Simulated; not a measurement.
# MgAlF5 (element-swapped structure): how the settings move a single-point run, part 2 of 2

How sensitive is a single-point run of MgAlF5 (element-swapped structure) to its settings? A reference run comes first, then four runs with altered input.

Reference level DFT r2SCAN, plane waves, PAW, scalar-relativistic, no spin polarisation.

**6. A further run, with the input changed**

The input, input.yaml:

```yaml
crystal:
  lattice:
    - [-0.00675185, -0.02004122, 1.87881382]
    - [1.8534667, -1.61776056, 0.9497993]
    - [1.86780965, 1.62677142, -0.9636494]
  atoms:
    - { symbol: Mg, position: [0.033219, 0.990065, 0.026763] }
    - { symbol: Al, position: [0.980183, 0.498714, 0.49903] }
    - { symbol: F, position: [0.97593, 0.757502, 0.734026] }
    - { symbol: F, position: [0.990884, 0.265834, 0.253419] }
    - { symbol: F, position: [0.520125, 0.485453, 0.526652] }
    - { symbol: F, position: [0.727352, 0.790363, 0.201107] }
    - { symbol: F, position: [0.28074, 0.232649, 0.815839] }
kpoints:
  mp_grid: { grid: [6, 4, 4], shift: [0.0, 0.0, 0.5] }
magnetization:
  spin_polarized: false
scf:
  occupations: { method: fermi_dirac }
  max_iter: 100
hamiltonian:
  pseudopotentials: { kind: paw }
  xc: r2scan
basis:
  ecutwfc: 500
output:
  forces: true
  stress: true
  eigenvalues: true
```

Command:

```console
$ dft run input.yaml --threads 1 --pin off --max-ram 2560MiB --backend cpu --events-out ev --progress --plain --runs-dir out
```

The log of the run:

```text
Warning: RAYON_NUM_THREADS=1 ignored (pool sized by the plan → 1); use --threads N
Engine: dft, x86_64-unknown-linux-gnu
Pseudopotentials: kind: paw
Pseudopotential: Mg, paw, valence charge 10, recommended cutoff 500 eV (meta_gga), Mg.paw
Pseudopotential: Al, paw, valence charge 3, recommended cutoff 500 eV (meta_gga), Al.paw
Pseudopotential: F, paw, valence charge 7, recommended cutoff 500 eV (meta_gga), F.paw
Functional definition: r2SCAN
  parameter k0 = 0.174
  parameter k1 = 0.065
  parameter a1 = 4.9479
  exchange = r2scan_x(k0 = k0, k1 = k1, a1 = a1)
  correlation = r2scan_c
Crystal: 7 atoms, lattice volume = 11.271 Å³
Basis set: ecut = 500 eV, 285 PW (Γ), exchange–correlation on 60×80×80 points (64 copies of the dense FFT grid, shifted against one another)
Bands: 31, of which v1, the nominal top of the filled ones, is band 24 counted from 1 (23 counted from 0)
Symmetry: 1 space group operations
Space group: P1 (ITA 1), of the structure as read, at distance tolerance 2.2e-5 Å
k-points: 48 of 96 (time reversal used)
Non-local potential: Mg, projectors of the file, l = 0: 3, l = 1: 2, l = 2: 1
Non-local potential: Al, projectors of the file, l = 0: 2, l = 1: 2, l = 2: 1
Non-local potential: F, projectors of the file, l = 0: 2, l = 1: 2, l = 2: 1
PAW form: soft (Blöchl's): semilocal exchange-correlation on the pseudo side does not see the compensation charge
PAW frozen core: Mg, regenerated for the run's functional (the file was generated under x = pbe(κ = 0.804, μ = 0.2195149727645171), c = pbe(β = 0.06672455060314922))
PAW frozen core: Al, regenerated for the run's functional (the file was generated under x = pbe(κ = 0.804, μ = 0.2195149727645171), c = pbe(β = 0.06672455060314922))
PAW frozen core: F, regenerated for the run's functional (the file was generated under x = pbe(κ = 0.804, μ = 0.2195149727645171), c = pbe(β = 0.06672455060314922))
PAW one-centre angular grid: Mg, 302 points (default); XC on 224 Gauss nodes
PAW one-centre angular grid: Al, 302 points (default); XC on 160 Gauss nodes
PAW one-centre angular grid: F, 302 points (default); XC on 160 Gauss nodes
Initial density: superposition of atomic densities (neutral atoms: chi_scale 0, normalization atom), corrected by the library's trained network
Initial wavefunctions: pseudopotential atomic-orbital guess
Functional: x = r2scan, c = r2scan; τ floored in thin density (d = 2e-4 eV/Å³)
SCF iter   1: F=—  HF=-6085.622076 eV  |F-HF|=—  |Δ(HF+E_count)|=         —  Δρ=2.40e0  dr2=2.89e2  dr2_τ=2.33e1  ethr=1.77e-3  ⟨swp⟩=31.6  Hψ=21994  notcnv=0  defer=55
preconditioner: auto → none  [insulator: Δε(μ)=20.869 eV  Ē_g=60.166 eV  σ=0.100 eV  W_gap=1.00  n_scr=6 (ndim 8)  ℏωp=75.0 eV  f_vac=0.000  D(μ)=0.00/eV (n_scr^D=0)  ε∞_Penn≈2.6]
SCF iter   2: F=—  HF=-6007.052126 eV  |F-HF|=—  |Δ(HF+E_count)|=    7.86e1  Δρ=8.75e-1  dr2=3.51e1  dr2_τ=8.76e0  ethr=1.77e-3  ⟨swp⟩=17.7  Hψ=16249  notcnv=0  defer=92
SCF iter   3: F=—  HF=-6012.815261 eV  |F-HF|=—  |Δ(HF+E_count)|=    5.76e0  Δρ=1.58e-1  dr2=4.84e-1  dr2_τ=3.94e-1  ethr=1.77e-3  ⟨swp⟩=12.8  Hψ=11775  notcnv=0  defer=81
automatic band count: iteration 3 solves 30 bands in place of 31: the levels show a gap, and the empty bands left out lie too high to hold charge; the band table lists the bands solved (type scf.n_extra_bands for more)
SCF iter   4: F=—  HF=-6013.578328 eV  |F-HF|=—  |Δ(HF+E_count)|=   7.63e-1  Δρ=3.47e-2  dr2=5.24e-2  dr2_τ=1.77e-2  ethr=1.01e-3  ⟨swp⟩=9.2  Hψ=5953  notcnv=0  defer=50
automatic band count: iteration 4 solves 29 bands in place of 30: the levels show a gap, and the empty bands left out lie too high to hold charge; the band table lists the bands solved (type scf.n_extra_bands for more)
SCF iter   5: F=—  HF=-6013.567363 eV  |F-HF|=—  |Δ(HF+E_count)|=   1.10e-2  Δρ=4.59e-3  dr2=6.73e-4  dr2_τ=3.48e-4  ethr=1.09e-4  ⟨swp⟩=6.6  Hψ=6126  notcnv=0
automatic band count: iteration 5 solves 28 bands in place of 29: the levels show a gap, and the empty bands left out lie too high to hold charge; the band table lists the bands solved (type scf.n_extra_bands for more)
SCF iter   6: F=—  HF=-6013.568788 eV  |F-HF|=—  |Δ(HF+E_count)|=   1.42e-3  Δρ=1.24e-3  dr2=4.26e-5  dr2_τ=1.70e-5  ethr=1.40e-6  ⟨swp⟩=12.2  Hψ=8489  notcnv=0
SCF iter   7: F=—  HF=-6013.568799 eV  |F-HF|=—  |Δ(HF+E_count)|=   1.13e-5  Δρ=2.75e-4  dr2=2.45e-6  dr2_τ=1.10e-6  ethr=8.87e-8  ⟨swp⟩=9.8  Hψ=7035  notcnv=0
SCF iter   8: F=-6013.568799 eV  HF=-6013.568799 eV  |F-HF|=2.98e-8  |Δ(HF+E_count)|=   1.22e-7  Δρ=5.79e-5  dr2=8.45e-8  dr2_τ=3.76e-8  ethr=2.08e-10  ⟨swp⟩=35.7  Hψ=35135  notcnv=0
Error: refused after 8 iterations: one_centre_occupation = 1.15e1 (threshold 2.00e0); read on the Mg atom at site 0 (counted from 0), in its partial waves of l = 2. The loop had accepted its state. The figure is how many electrons the atom's PAW partial-wave expansion lays in one spin orbital inside its sphere. Of a state that the partial waves describe, at an atom whose sphere does not reach far into another's, it is at most what a level can hold: about one, and more with the corrected tetrahedra; the threshold leaves room over one. Most likely the run has filled a ghost state, a level that the dataset's projectors bind and the atom lacks (a dataset that is sound under one functional can have one under another), or spheres, of atoms or of an atom and its images, overlap so deeply that the expansion counts electrons twice. The SCF's residuals do not see that, and the energy, the forces and the levels can be wrong by many eV: no result is given. To try: another dataset for the element (`hamiltonian.pseudopotentials`: `source: dft` if the run read another table, another `kind`, or another file under `paw`); where atoms stand so close that spheres overlap deeply, one of a smaller sphere or a norm-conserving one, and a check of the cell and the positions; where they do not, in a run that starts from atoms and not from what this one saved, a damped mixing, which may end on a state that leaves the ghost empty: `scf.mixing.preconditioner: none` with `scf.mixing.beta` at its default or smaller; at another step of the mixing, smaller or larger, or under a restart policy an SCF can converge to a state of higher free energy: the input reference at `scf.mixing.restart` says how to compare two converged runs, both of this deck on this dataset (the refused run is not one); this check reads filled levels alone, so hold a damped run's empty levels and gap against another dataset's. If no spheres overlap deeply and the dataset is of this program's library, report it, with the deck
```

Run time: 6.3 s. Hardware: 1 thread of Intel Xeon 6975P-C (Granite Rapids), shared host; peak memory 0.33 GiB.

**7. Diagnosis**

The SCF settled after 8 cycles, but the program rejected the state: the PAW expansion on Mg puts 11.5 electrons into one spin orbital, where Pauli's rule allows one and the program refuses over 2. Such a state lies outside what the potentials can describe, so there is no result.

Lengths in ångström are taken as bohr, or scaled as if they were, so every distance is 0.53 of its value. The shortest distance in the input is 0.89 Å, between atoms 2 (Al) and 4 (F).

The cure: remove the wrong conversion.

**8. All runs together**

This closing draws on all 2 parts.

| run | ending | energy change | pressure (GPa) | gap (eV) | force (eV/Å) | cycles | time |
| --- | --- | --- | --- | --- | --- | --- | --- |
| reference | converged | 0 | 7.6 | 8.07 | 1.97 | 6 | 11 s |
| 1: occupations.method tetrahedron | converged | 0.0 meV/atom (σ→0) | 7.6 | 8.07 | 1.97 | 6 | 11 s |
| 2: mp_grid.grid [4, 3, 3], occupations.method cold, occupations.width 0.15, lower_state_search off | converged | 0.0 meV/atom (σ→0) | 7.6 | 8.23 | 1.97 | 7 | 7.4 s |
| 3: starting moments, spin_polarized true, accuracy medium | converged | 0.0 meV/atom | 7.6 | 8.07 | 1.97 | 17 | 53 s |
| 4: structure | result refused | - | - | - | - | 8 | 6.3 s |

Times don't compare one to one where runs were asked for different outputs or read a saved state (see the inputs); cycles may leave out searches for a lower state.

Residual by cycle in the longest SCF loop of each run; runs are numbered as in the table. The quantity is the density residual dr2, in eV.

| cycle | reference | run 1 | run 2 | run 3 | run 4 |
| --- | --- | --- | --- | --- | --- |
| 1 | 0.0426 | 0.0427 | 0.0426 | 5.14 | 289 |
| 2 | 0.00412 | 0.00413 | 0.00411 | 1.67 | 35.1 |
| 4 | 4.6e-5 | 4.7e-5 | 4.7e-5 | 0.0118 | 0.0524 |
| 5 | 4.0e-6 | 4.2e-6 | 4.0e-6 | 8.8e-4 | 6.7e-4 |
| 7 | - | - | 6.6e-9 | 7.3e-6 | 2.4e-6 |
| 8 | - | - | - | 2.9e-6 | 8.4e-8 |
| 10 | - | - | - | 8.7e-7 | - |
| 11 | - | - | - | 2.1e-7 | - |
| 13 | - | - | - | 1.2e-8 | - |
| 14 | - | - | - | 2.0e-9 | - |
| 16 | - | - | - | 8.2e-11 | - |
| 17 | - | - | - | 8.3e-12 | - |

**Reading.** Of the converged runs whose energies compare with the reference's, none moves it noticeably. 1 of the 4 altered inputs did not end normally.

The reference has limits of its own: the cell is far from equilibrium (8 GPa, forces up to 2.0 eV/Å), so its values aren't those of the relaxed material; the structure is made up and not relaxed.

These are semilocal Kohn-Sham gaps, which aren't the measured quantity. Such gaps usually fall short of the measured ones.
